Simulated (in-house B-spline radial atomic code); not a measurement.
**No⁴⁷⁺: binding energies from hole states**

Aim: binding energies of the shells of No⁴⁷⁺, from runs with electrons taken out, set against the orbital energies of the parent.

Method: Dirac-Hartree-Fock, average of configuration, Fermi nucleus, basis-set limit. Code: in-house B-spline radial atomic code version 1.

### Step 1. The system

* element: nobelium (Z = 102)
* charge: +47
* electrons: 55
* configuration: [Kr] 4d10 4f9
* Hamiltonian: Dirac-Coulomb
* nucleus: Fermi, rms radius 5.899 fm

The outer shells:

[Kr] 4d10 4f9
```
[Kr] core
4d [↑↓][↑↓][↑↓][↑↓][↑↓]
4f [↑↓][↑↓][↑ ][↑ ][↑ ][↑ ][↑ ]
```

The boxes draw the filling by Hund's rule, which heavy ions in jj coupling don't follow; these runs average over all states of the configuration.

Settings, as recorded:

```ini
Z = 102
electrons = 55.0
configuration = [Kr] 4d10 4f9
hamiltonian = dirac
method = hf
spin_polarised = False
nucleus = fermi
rms_radius = 5.8989240695087215
mass_number = 259
atomic_mass = 259.100998364
speed_of_light = 137.035999084
```

From the earlier run of the reference: total energy -35379.956951 hartree. Levels, eight at most:

| orbital | occupation | energy (eV) | <r> (bohr) |
| --- | --- | --- | --- |
| 3d5/2 | 6 | -6772.53 | 0.1232 |
| 4s1/2 | 2 | -3976.89 | 0.2632 |
| 4p1/2 | 2 | -3771.38 | 0.2591 |
| 4p3/2 | 4 | -3306.72 | 0.2925 |
| 4d3/2 | 4 | -2986.83 | 0.2827 |
| 4d5/2 | 6 | -2901.80 | 0.2920 |
| 4f5/2 | 3.85714 | -2508.17 | 0.2674 |
| 4f7/2 | 5.14286 | -2483.32 | 0.2715 |

### Step 2. The 3d5/2 hole

In configurations, a minus sign after the shell means j = l − 1/2 and a plus sign j = l + 1/2; the count of electrons follows.

Settings: those of step 1 with these lines changed.

```diff
@@ -1,4 +1,4 @@
 Z = 102
-electrons = 55.0
-configuration = [Kr] 4d10 4f9
+electrons = 54.0
+configuration = 1s2 2s2 2p6 3s2 3p6 3d-4 3d+5 4s2 4p6 4d10 4f9
 hamiltonian = dirac
```

Main fields of the result record, rounded:

```text
status: converged
iterations: 8
energy [hartree]: {"total": -35131.7006374, "kinetic": 46275.3313206, "nuclear": -89201.2304758, "coulomb": 8259.52762443, "exact_exchange": -465.329106625}
breit [hartree]: {"gaunt": 60.10704, "retardation": -6.170514, "frequency_dependence": -1.646215}
qed [hartree]: {"self_energy": 53.86788, "uehling": -15.9937, "wichmann_kroll": 0.9455284}
recoil [hartree]: 0.04103171
total_with_corrections [hartree]: -35040.5495854
orbitals [hartree, bohr; first row names the columns]:
  - ["name", "occ", "eps", "<r>"]
  - ["1s1/2", 2.0, -5609.0254, 0.011619]
  - ["2s1/2", 2.0, -1164.2576, 0.047796]
  - ["2p1/2", 2.0, -1129.1144, 0.038083]
  - ["2p3/2", 4.0, -890.05467, 0.049701]
  - ["3s1/2", 2.0, -363.53777, 0.12447]
  - ["3p1/2", 2.0, -347.72574, 0.11612]
  - ["3p3/2", 4.0, -289.57425, 0.13636]
  - ["3d3/2", 4.0, -265.77417, 0.11677]
  - ["3d5/2", 5.0, -254.76492, 0.12311]
  - ["4s1/2", 2.0, -149.82457, 0.26145]
  - ["4p1/2", 2.0, -142.33955, 0.25715]
  - ["4p3/2", 4.0, -124.92682, 0.29011]
  - ["4d3/2", 4.0, -113.31713, 0.2797]
  - ["4d5/2", 6.0, -110.05586, 0.28848]
  - ["4f5/2", 3.8571, -95.831286, 0.26318]
  - ["4f7/2", 5.1429, -94.785659, 0.26765]
sum_r [bohr^k]: {"-1": 874.8738, "1": 9.941946, "2": 2.670374}
energy_minus_base [hartree]: 248.256314
energy_minus_base_with_corrections [hartree]: 247.89779
```

Run time: 0.74 s. Hardware: 1 thread, shared host.

energy_minus_base is the energy less that of the reference run.

### Step 3. The 4s hole

Settings: those of step 2 with these lines changed.

```diff
@@ -2,3 +2,3 @@
 electrons = 54.0
-configuration = 1s2 2s2 2p6 3s2 3p6 3d-4 3d+5 4s2 4p6 4d10 4f9
+configuration = 1s2 2s2 2p6 3s2 3p6 3d10 4s1 4p6 4d10 4f9
 hamiltonian = dirac
```

Main fields:

```text
status: converged
iterations: 8
energy [hartree]: {"total": -35233.9365875, "kinetic": 46303.3866292, "nuclear": -89415.9202487, "coulomb": 8347.9970834, "exact_exchange": -469.400051355}
breit [hartree]: {"gaunt": 60.29641, "retardation": -6.204842, "frequency_dependence": -1.654668}
qed [hartree]: {"self_energy": 53.61104, "uehling": -15.90956, "wichmann_kroll": 0.9409057}
recoil [hartree]: 0.04066745
total_with_corrections [hartree]: -35142.8166377
orbitals [hartree, bohr; first row names the columns]:
  - ["name", "occ", "eps", "<r>"]
  - ["1s1/2", 2.0, -5606.0028, 0.011619]
  - ["2s1/2", 2.0, -1160.8888, 0.047811]
  - ["2p1/2", 2.0, -1125.7458, 0.038085]
  - ["2p3/2", 4.0, -886.87774, 0.049726]
  - ["3s1/2", 2.0, -361.41079, 0.12484]
  - ["3p1/2", 2.0, -345.4263, 0.11642]
  - ["3p3/2", 4.0, -287.8812, 0.13671]
  - ["3d3/2", 4.0, -263.39038, 0.11724]
  - ["3d5/2", 6.0, -252.55005, 0.12303]
  - ["4s1/2", 1.0, -149.30789, 0.26222]
  - ["4p1/2", 2.0, -141.39486, 0.25823]
  - ["4p3/2", 4.0, -124.17823, 0.29144]
  - ["4d3/2", 4.0, -112.65372, 0.28121]
  - ["4d5/2", 6.0, -109.48693, 0.29041]
  - ["4f5/2", 3.8571, -95.215328, 0.26526]
  - ["4f7/2", 5.1429, -94.283548, 0.26938]
sum_r [bohr^k]: {"-1": 876.9765, "1": 9.850706, "2": 2.637589}
energy_minus_base [hartree]: 146.020364
energy_minus_base_with_corrections [hartree]: 145.630738
```

It took 0.74 s on 1 thread, shared host.

### Step 4. The 4p1/2 hole

Settings: those of step 3 with these lines changed.

```diff
@@ -2,3 +2,3 @@
 electrons = 54.0
-configuration = 1s2 2s2 2p6 3s2 3p6 3d10 4s1 4p6 4d10 4f9
+configuration = 1s2 2s2 2p6 3s2 3p6 3d10 4s2 4p-1 4p+4 4d10 4f9
 hamiltonian = dirac
```

Main fields:

```text
status: converged
iterations: 8
energy [hartree]: {"total": -35241.4984406, "kinetic": 46314.4984771, "nuclear": -89431.1239618, "coulomb": 8344.96383377, "exact_exchange": -469.836789609}
breit [hartree]: {"gaunt": 60.16438, "retardation": -6.195211, "frequency_dependence": -1.660837}
qed [hartree]: {"self_energy": 53.81053, "uehling": -15.96956, "wichmann_kroll": 0.9438786}
recoil [hartree]: 0.04101396
total_with_corrections [hartree]: -35150.3642545
orbitals [hartree, bohr; first row names the columns]:
  - ["name", "occ", "eps", "<r>"]
  - ["1s1/2", 2.0, -5606.342, 0.011619]
  - ["2s1/2", 2.0, -1161.0969, 0.047803]
  - ["2p1/2", 2.0, -1125.7869, 0.038089]
  - ["2p3/2", 4.0, -887.02011, 0.049723]
  - ["3s1/2", 2.0, -361.58203, 0.12472]
  - ["3p1/2", 2.0, -345.35822, 0.11652]
  - ["3p3/2", 4.0, -287.96199, 0.13671]
  - ["3d3/2", 4.0, -263.41718, 0.11722]
  - ["3d5/2", 6.0, -252.61566, 0.12302]
  - ["4s1/2", 2.0, -148.94672, 0.2624]
  - ["4p1/2", 1.0, -141.79634, 0.25802]
  - ["4p3/2", 4.0, -124.38427, 0.29121]
  - ["4d3/2", 4.0, -112.47816, 0.28135]
  - ["4d5/2", 6.0, -109.56885, 0.2903]
  - ["4f5/2", 3.8571, -95.169944, 0.26523]
  - ["4f7/2", 5.1429, -94.327192, 0.26933]
sum_r [bohr^k]: {"-1": 877.1272, "1": 9.85325, "2": 2.638453}
energy_minus_base [hartree]: 138.458511
energy_minus_base_with_corrections [hartree]: 138.083121
```

It took 0.74 s on 1 thread, shared host.

### Step 5. The 4p3/2 hole

Settings: those of step 4 with these lines changed.

```diff
@@ -2,3 +2,3 @@
 electrons = 54.0
-configuration = 1s2 2s2 2p6 3s2 3p6 3d10 4s2 4p-1 4p+4 4d10 4f9
+configuration = 1s2 2s2 2p6 3s2 3p6 3d10 4s2 4p-2 4p+3 4d10 4f9
 hamiltonian = dirac
```

Main fields:

```text
status: converged
iterations: 8
energy [hartree]: {"total": -35258.5353533, "kinetic": 46384.7228357, "nuclear": -89532.5523739, "coulomb": 8360.0133646, "exact_exchange": -470.719179725}
breit [hartree]: {"gaunt": 60.32396, "retardation": -6.196806, "frequency_dependence": -1.626731}
qed [hartree]: {"self_energy": 53.82457, "uehling": -15.9876, "wichmann_kroll": 0.945125}
recoil [hartree]: 0.04076998
total_with_corrections [hartree]: -35167.2120549
orbitals [hartree, bohr; first row names the columns]:
  - ["name", "occ", "eps", "<r>"]
  - ["1s1/2", 2.0, -5605.6067, 0.011619]
  - ["2s1/2", 2.0, -1160.6649, 0.047807]
  - ["2p1/2", 2.0, -1125.4626, 0.038085]
  - ["2p3/2", 4.0, -886.5585, 0.049731]
  - ["3s1/2", 2.0, -361.24611, 0.12476]
  - ["3p1/2", 2.0, -345.18349, 0.11642]
  - ["3p3/2", 4.0, -287.58945, 0.13689]
  - ["3d3/2", 4.0, -263.13195, 0.11726]
  - ["3d5/2", 6.0, -252.27835, 0.12306]
  - ["4s1/2", 2.0, -148.80588, 0.26241]
  - ["4p1/2", 2.0, -141.45843, 0.25829]
  - ["4p3/2", 3.0, -124.29177, 0.29125]
  - ["4d3/2", 4.0, -112.56577, 0.28137]
  - ["4d5/2", 6.0, -109.28621, 0.29061]
  - ["4f5/2", 3.8571, -95.0777, 0.26559]
  - ["4f7/2", 5.1429, -94.113319, 0.26968]
sum_r [bohr^k]: {"-1": 878.1219, "1": 9.826867, "2": 2.622254}
energy_minus_base [hartree]: 121.421598
energy_minus_base_with_corrections [hartree]: 121.23532
```

Wall time 0.81 s (1 thread, shared host).

Radial density 4πr²n(r) and radial functions P(r) = rR(r):

| r (bohr) | 4πr²n | 4p3/2 | 4f7/2 |
| --- | --- | --- | --- |
| 0.00101 | 41.38 | 0.0099 | 0.0000 |
| 0.00145 | 61.77 | 0.0189 | 0.0000 |
| 0.00209 | 88.76 | 0.0360 | 0.0000 |
| 0.00301 | 120.1 | 0.0675 | 0.0000 |
| 0.00433 | 149.7 | 0.1235 | 0.0000 |
| 0.00623 | 167.5 | 0.2191 | 0.0001 |
| 0.00897 | 164.7 | 0.3713 | 0.0005 |
| 0.0129 | 148.6 | 0.5853 | 0.0017 |
| 0.0186 | 148.7 | 0.8277 | 0.0064 |
| 0.0267 | 181.5 | 0.9675 | 0.0221 |
| 0.0385 | 200.1 | 0.7659 | 0.0715 |
| 0.0554 | 170.2 | 0.0156 | 0.2068 |
| 0.0797 | 177.2 | -1.0147 | 0.5194 |
| 0.115 | 187.9 | -1.2633 | 1.0868 |
| 0.165 | 122.0 | 0.1209 | 1.7579 |
| 0.238 | 123.9 | 1.9231 | 2.0609 |
| 0.342 | 78.07 | 1.9266 | 1.5649 |
| 0.492 | 11.45 | 0.7132 | 0.6542 |
| 0.708 | 0.2485 | 0.0844 | 0.1148 |
| 1.02 | 0.0003971 | 0.0021 | 0.0056 |

On the record's full grid the radial density has clear maxima near r = 0.0075, 0.038, 0.096, 0.24 bohr.

### Step 6. The 4d3/2 hole

Settings: those of step 5 with these lines changed.

```diff
@@ -2,3 +2,3 @@
 electrons = 54.0
-configuration = 1s2 2s2 2p6 3s2 3p6 3d10 4s2 4p-2 4p+3 4d10 4f9
+configuration = 1s2 2s2 2p6 3s2 3p6 3d10 4s2 4p6 4d-3 4d+6 4f9
 hamiltonian = dirac
```

Main fields:

```text
status: converged
iterations: 8
energy [hartree]: {"total": -35270.3058832, "kinetic": 46398.1727608, "nuclear": -89553.2371893, "coulomb": 8356.22910239, "exact_exchange": -471.470557029}
breit [hartree]: {"gaunt": 60.3868, "retardation": -6.215205, "frequency_dependence": -1.651563}
qed [hartree]: {"self_energy": 53.86363, "uehling": -15.98779, "wichmann_kroll": 0.9451784}
recoil [hartree]: 0.04084095
total_with_corrections [hartree]: -35178.9239946
orbitals [hartree, bohr; first row names the columns]:
  - ["name", "occ", "eps", "<r>"]
  - ["1s1/2", 2.0, -5605.4895, 0.011619]
  - ["2s1/2", 2.0, -1160.7796, 0.047808]
  - ["2p1/2", 2.0, -1125.4678, 0.038086]
  - ["2p3/2", 4.0, -886.7273, 0.049728]
  - ["3s1/2", 2.0, -361.38166, 0.12474]
  - ["3p1/2", 2.0, -345.27009, 0.11641]
  - ["3p3/2", 4.0, -287.75588, 0.13674]
  - ["3d3/2", 4.0, -263.16259, 0.11739]
  - ["3d5/2", 6.0, -252.42016, 0.12303]
  - ["4s1/2", 2.0, -149.03499, 0.26241]
  - ["4p1/2", 2.0, -141.30815, 0.25827]
  - ["4p3/2", 4.0, -124.32105, 0.29131]
  - ["4d3/2", 3.0, -112.61794, 0.28116]
  - ["4d5/2", 6.0, -109.48721, 0.29047]
  - ["4f5/2", 3.8571, -94.98961, 0.26539]
  - ["4f7/2", 5.1429, -94.214129, 0.2696]
sum_r [bohr^k]: {"-1": 878.3247, "1": 9.833959, "2": 2.62589}
energy_minus_base [hartree]: 109.651068
energy_minus_base_with_corrections [hartree]: 109.523381
```

Run time: 0.77 s. Hardware: 1 thread, shared host.

### Step 7. The 4d5/2 hole

Settings: those of step 6 with these lines changed.

```diff
@@ -2,3 +2,3 @@
 electrons = 54.0
-configuration = 1s2 2s2 2p6 3s2 3p6 3d10 4s2 4p6 4d-3 4d+6 4f9
+configuration = 1s2 2s2 2p6 3s2 3p6 3d10 4s2 4p6 4d-4 4d+5 4f9
 hamiltonian = dirac
```

Main fields:

```text
status: converged
iterations: 8
energy [hartree]: {"total": -35273.4184902, "kinetic": 46407.7857837, "nuclear": -89569.7640061, "coulomb": 8360.21794169, "exact_exchange": -471.658209479}
breit [hartree]: {"gaunt": 60.43097, "retardation": -6.215444, "frequency_dependence": -1.649084}
qed [hartree]: {"self_energy": 53.85631, "uehling": -15.98753, "wichmann_kroll": 0.9451645}
recoil [hartree]: 0.04084113
total_with_corrections [hartree]: -35181.9972746
orbitals [hartree, bohr; first row names the columns]:
  - ["name", "occ", "eps", "<r>"]
  - ["1s1/2", 2.0, -5605.3248, 0.011619]
  - ["2s1/2", 2.0, -1160.6491, 0.047809]
  - ["2p1/2", 2.0, -1125.3943, 0.038089]
  - ["2p3/2", 4.0, -886.55272, 0.049729]
  - ["3s1/2", 2.0, -361.30031, 0.12474]
  - ["3p1/2", 2.0, -345.21238, 0.11642]
  - ["3p3/2", 4.0, -287.66503, 0.13673]
  - ["3d3/2", 4.0, -263.17893, 0.11725]
  - ["3d5/2", 6.0, -252.27795, 0.12319]
  - ["4s1/2", 2.0, -148.99254, 0.26245]
  - ["4p1/2", 2.0, -141.52165, 0.25831]
  - ["4p3/2", 4.0, -124.16553, 0.29142]
  - ["4d3/2", 4.0, -112.61123, 0.28135]
  - ["4d5/2", 5.0, -109.43003, 0.29042]
  - ["4f5/2", 3.8571, -95.092794, 0.26557]
  - ["4f7/2", 5.1429, -94.06646, 0.26962]
sum_r [bohr^k]: {"-1": 878.4867, "1": 9.826923, "2": 2.621403}
energy_minus_base [hartree]: 106.538461
energy_minus_base_with_corrections [hartree]: 106.450101
```

Wall time 0.75 s (1 thread, shared host).

### Step 8. The 4f hole

Settings: those of step 7 with these lines changed.

```diff
@@ -2,3 +2,3 @@
 electrons = 54.0
-configuration = 1s2 2s2 2p6 3s2 3p6 3d10 4s2 4p6 4d-4 4d+5 4f9
+configuration = 1s2 2s2 2p6 3s2 3p6 3d10 4s2 4p6 4d10 4f8
 hamiltonian = dirac
```

Main fields:

```text
status: converged
iterations: 8
energy [hartree]: {"total": -35288.43245, "kinetic": 46423.990808, "nuclear": -89596.6652471, "coulomb": 8357.70968754, "exact_exchange": -473.46769846}
breit [hartree]: {"gaunt": 60.50089, "retardation": -6.228093, "frequency_dependence": -1.650943}
qed [hartree]: {"self_energy": 53.86171, "uehling": -15.98691, "wichmann_kroll": 0.9451286}
recoil [hartree]: 0.04086693
total_with_corrections [hartree]: -35196.9498028
orbitals [hartree, bohr; first row names the columns]:
  - ["name", "occ", "eps", "<r>"]
  - ["1s1/2", 2.0, -5605.0545, 0.011619]
  - ["2s1/2", 2.0, -1160.4971, 0.047814]
  - ["2p1/2", 2.0, -1125.1786, 0.038093]
  - ["2p3/2", 4.0, -886.43707, 0.049738]
  - ["3s1/2", 2.0, -361.45697, 0.12476]
  - ["3p1/2", 2.0, -345.33337, 0.11644]
  - ["3p3/2", 4.0, -287.83055, 0.13676]
  - ["3d3/2", 4.0, -263.26453, 0.11727]
  - ["3d5/2", 6.0, -252.44165, 0.12306]
  - ["4s1/2", 2.0, -149.17452, 0.26234]
  - ["4p1/2", 2.0, -141.62757, 0.2582]
  - ["4p3/2", 4.0, -124.39328, 0.2912]
  - ["4d3/2", 4.0, -112.6574, 0.28121]
  - ["4d5/2", 6.0, -109.49333, 0.2904]
  - ["4f5/2", 3.4286, -95.231771, 0.26523]
  - ["4f7/2", 4.5714, -94.302068, 0.26933]
sum_r [bohr^k]: {"-1": 878.7504, "1": 9.844647, "2": 2.633055}
energy_minus_base [hartree]: 91.5245012
energy_minus_base_with_corrections [hartree]: 91.4975726
```

It took 0.74 s on 1 thread, shared host.

### Step 9. What the holes cost

| hole | ΔSCF (eV) | with Breit, QED, recoil (eV) | −ε of the parent (eV) | −ε less ΔSCF (eV) |
| --- | --- | --- | --- | --- |
| 3d5/2 | 6755.40 | 6745.64 | 6772.53 | 17.13 |
| 4s | 3973.42 | 3962.81 | 3976.89 | 3.47 |
| 4p1/2 | 3767.65 | 3757.43 | 3771.38 | 3.73 |
| 4p3/2 | 3304.05 | 3298.98 | 3306.72 | 2.67 |
| 4d3/2 | 2983.76 | 2980.28 | 2986.83 | 3.07 |
| 4d5/2 | 2899.06 | 2896.65 | 2901.80 | 2.74 |
| 4f | 2490.51 | 2489.78 | - | - |

What this shows: Every ΔSCF value lies below −ε, since the other electrons relax into the hole: by 17.1 eV for 3d5/2 and 2.74 eV for 4d5/2. A dash stands where an open shell is averaged over j, so that no single parent level belongs to the hole. Values are for the free ion, measured from the vacuum level.
